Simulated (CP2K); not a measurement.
**C2H3AlF− (SMILES C#[C][AlH2-][F]) at PM3**

What is the vertical ionisation energy of C2H3AlF− at PM3? 

The results are computed with CP2K 2026.2.

2 further runs of the same task are left out: 1 that didn't finish, 1 set aside as unsound or not needed.

### Step 1. The system as given

C2H3AlF−: 7 atoms, total charge -1, spin state singlet. As SMILES, `C#[C][AlH2-][F]`. The shape comes from GFN2-xTB, which is rough for such elements, and wasn't checked as a minimum.

Bond lengths: C1–C2 1.211 Å, C2–Al3 2.016 Å, Al3–F4 1.695 Å, C1–H5 1.062 Å, Al3–H6 1.604 Å, Al3–H7 1.604 Å. Angles: C1–C2–Al3 177.5°, C2–Al3–F4 109.4°, C2–C1–H5 179.4°, C2–Al3–H6 110.5°, C2–Al3–H7 110.6°, F4–Al3–H6 107.8°, F4–Al3–H7 107.8°, H6–Al3–H7 110.7°.

### Step 2. The energy at PM3

molecule.xyz reads:

```xyz
7

C      0.769680    -1.521050     1.237200
C      0.317120    -0.661510     0.514670
Al    -0.388160     0.830020    -0.643540
F     -1.581220     0.219870    -1.681220
H      1.160540    -2.282330     1.865560
H     -1.061930     1.972550     0.259050
H      0.783980     1.442440    -1.551730
```

run.inp reads:

```
&GLOBAL
  PROJECT run
  RUN_TYPE ENERGY
  PRINT_LEVEL MEDIUM
&END GLOBAL
&FORCE_EVAL
  METHOD Quickstep
  &DFT
    CHARGE -1
    ! Quickstep
    &QS
      METHOD PM3
      EPS_DEFAULT 1.0E-10
      &SE
        &COULOMB
          CUTOFF [angstrom] 50
          RC_RANGE [angstrom] 0
        &END COULOMB
        &EXCHANGE
          CUTOFF [angstrom] 50
          RC_RANGE [angstrom] 0
        &END EXCHANGE
      &END SE
    &END QS
    &POISSON
      PERIODIC NONE
      POISSON_SOLVER ANALYTIC
    &END POISSON
    ! self-consistent field
    &SCF
      SCF_GUESS ATOMIC
      EPS_SCF 1.0E-06
      MAX_SCF 150
      ADDED_MOS 2
      &DIAGONALIZATION
        ALGORITHM STANDARD
      &END DIAGONALIZATION
      &MIXING
        METHOD DIRECT_P_MIXING
        ALPHA 0.4
      &END MIXING
    &END SCF
    &PRINT
      &MOMENTS
        PERIODIC F
        REFERENCE COM
        MAX_MOMENT 1
      &END MOMENTS
      &MO ON
        ENERGIES T
        OCCUPATION_NUMBERS T
        NDIGITS 6
        &EACH
          QS_SCF 0
        &END EACH
        ADD_LAST NUMERIC
      &END MO
      &HIRSHFELD OFF
      &END HIRSHFELD
    &END PRINT
  &END DFT
  &SUBSYS
    ! vacuum box
    &CELL
      ABC 12.7 14.3 13.5
      PERIODIC NONE
    &END CELL
    &TOPOLOGY
      COORD_FILE_NAME molecule.xyz
      COORD_FILE_FORMAT XYZ
      &CENTER_COORDINATES
      &END CENTER_COORDINATES
    &END TOPOLOGY
  &END SUBSYS
&END FORCE_EVAL
```

Started as:

```
$ OMP_NUM_THREADS=1 cp2k.psmp run.inp > run.out
```

What it wrote:

```text
CP2K| version string:                                       CP2K version 2026.2
[...]
 GLOBAL| Method name                                                        CP2K
[...]
 GLOBAL| Run type                                                         ENERGY
[...]
                             - Atoms:                                          7
[...]
                             - Spherical basis functions:                     19
[...]
 Number of electrons:                                                         22
[...]
     1 P_Mix/Diag. 0.40E+00    0.0     0.76300524       -24.4530052949 -2.45E+01
[...]
    16 DIIS/Diag.  0.18E-06    0.0     0.00000032       -28.4642364565 -2.41E-11
  *** SCF run converged in    16 steps ***
  Core-core repulsion energy [eV]:                            862.41621380360993
  Core Hamiltonian energy [eV]:                             -1298.90138223375516
  Two-electron integral energy [eV]:                         -676.13219194413443
  Electronic energy [eV]:                                   -1636.96747820582232
  Total energy [eV]:                                         -774.55126440221238
  Atomic reference energy [eV]:                               771.92694074995825
  Heat of formation [kcal/mol]:                               -60.51834590404857
[...]
 SE_DIPOLE| Moment [Debye]         -0.43209927       1.16061862      -0.78634692
 SE_DIPOLE| Derivative [a.u.]       0.00000000       0.00000000       0.00000000
 ENERGY| Total FORCE_EVAL ( QS ) energy [hartree]            -28.464236456522311
[...]
```

It took 0.99 s on 1 thread of Intel Xeon Platinum 8375C at 2.90GHz (Ice Lake), shared host; peak memory 0.18 GiB.

### Step 3. Doublet neutral C2H3AlF, same level

molecule.xyz is that of step 2.

qs.inp reads:

```
&GLOBAL
  PROJECT qs
  RUN_TYPE ENERGY
  PRINT_LEVEL MEDIUM
&END GLOBAL
&FORCE_EVAL
  METHOD QS
  &DFT
    CHARGE 0
    MULTIPLICITY 2
    SPIN_POLARIZED T
    &QS
      METHOD PM3
      EPS_DEFAULT 1.0E-10
      &SE
        &COULOMB
          CUTOFF [angstrom] 50
          RC_RANGE [angstrom] 0
        &END COULOMB
        &EXCHANGE
          CUTOFF [angstrom] 50
          RC_RANGE [angstrom] 0
        &END EXCHANGE
      &END SE
    &END QS
    &POISSON
      PERIODIC NONE
      POISSON_SOLVER ANALYTIC
    &END POISSON
    &SCF
      SCF_GUESS ATOMIC
      EPS_SCF 1.0E-06
      MAX_SCF 30
      &OT ON
        MINIMIZER DIIS
        PRECONDITIONER FULL_ALL
      &END OT
      &OUTER_SCF
        EPS_SCF 1.0E-06
        MAX_SCF 10
      &END OUTER_SCF
    &END SCF
    &PRINT
      &MOMENTS
        PERIODIC F
        REFERENCE COM
        MAX_MOMENT 1
      &END MOMENTS
      &MO_CUBES
        NLUMO 5
        NHOMO -1
        WRITE_CUBE F
      &END MO_CUBES
      &HIRSHFELD OFF
      &END HIRSHFELD
    &END PRINT
  &END DFT
  &SUBSYS
    &CELL
      ABC [angstrom] 12.7 14.3 13.5
      PERIODIC NONE
    &END CELL
    &TOPOLOGY
      COORD_FILE_NAME molecule.xyz
      COORD_FILE_FORMAT XYZ
      &CENTER_COORDINATES
      &END CENTER_COORDINATES
    &END TOPOLOGY
  &END SUBSYS
&END FORCE_EVAL
```

Started as:

```
$ OMP_NUM_THREADS=1 cp2k.psmp -i qs.inp -o qs.out
```

What it wrote:

```text
CP2K| version string:                                       CP2K version 2026.2
[...]
 GLOBAL| Method name                                                        CP2K
[...]
 GLOBAL| Run type                                                         ENERGY
[...]
                             - Atoms:                                          7
[...]
                             - Spherical basis functions:                     19
[...]
 Number of electrons:                                                         11
[...]
     1 OT DIIS     0.15E+00    0.0     0.21724780       -24.3548598064 -2.44E+01
[...]
    30 OT DIIS     0.15E+00    0.0     0.00000064       -28.2866404951 -6.13E-10
  *** SCF run converged in    30 steps ***
  Core-core repulsion energy [eV]:                            862.41621380360993
  Core Hamiltonian energy [eV]:                             -1271.25560075807562
  Two-electron integral energy [eV]:                         -721.75849113767754
  Electronic energy [eV]:                                   -1632.13484632691438
  Total energy [eV]:                                         -769.71863252330445
  Atomic reference energy [eV]:                               771.92694074995825
  Heat of formation [kcal/mol]:                                50.92480152308860
[...]
 SE_DIPOLE| Moment [Debye]         -1.17576266      -1.51780949      -0.76379526
 SE_DIPOLE| Derivative [a.u.]       0.00000000       0.00000000       0.00000000
 *** WARNING in qs_scf_post_se.F:140 :: Printing of MO cube files not ***
 *** implemented for Semi-Empirical method.                           ***
 ENERGY| Total FORCE_EVAL ( QS ) energy [hartree]            -28.286640495053280
[...]
```

It took 2 s on 1 thread of Intel Xeon Platinum 8375C at 2.90GHz (Ice Lake), shared host; peak memory 0.19 GiB.

### Step 4. Results

Level: PM3.

```
                                           quantity           value
                     singlet C2H3AlF−: total energy    -28.46424 Eh
                      singlet C2H3AlF−: HOMO energy        -5.47 eV
                      singlet C2H3AlF−: LUMO energy         5.01 eV
                    singlet C2H3AlF−: HOMO–LUMO gap        10.48 eV
                singlet C2H3AlF−: heat of formation  -60.5 kcal/mol
              doublet neutral C2H3AlF: total energy    -28.28664 Eh
             doublet neutral C2H3AlF: dipole moment          2.07 D
         doublet neutral C2H3AlF: heat of formation   50.9 kcal/mol
vertical detachment energy (to the doublet neutral)        4.833 eV
```

**Reading.** Removing an electron at fixed nuclei costs 4.83 eV (466 kJ/mol).
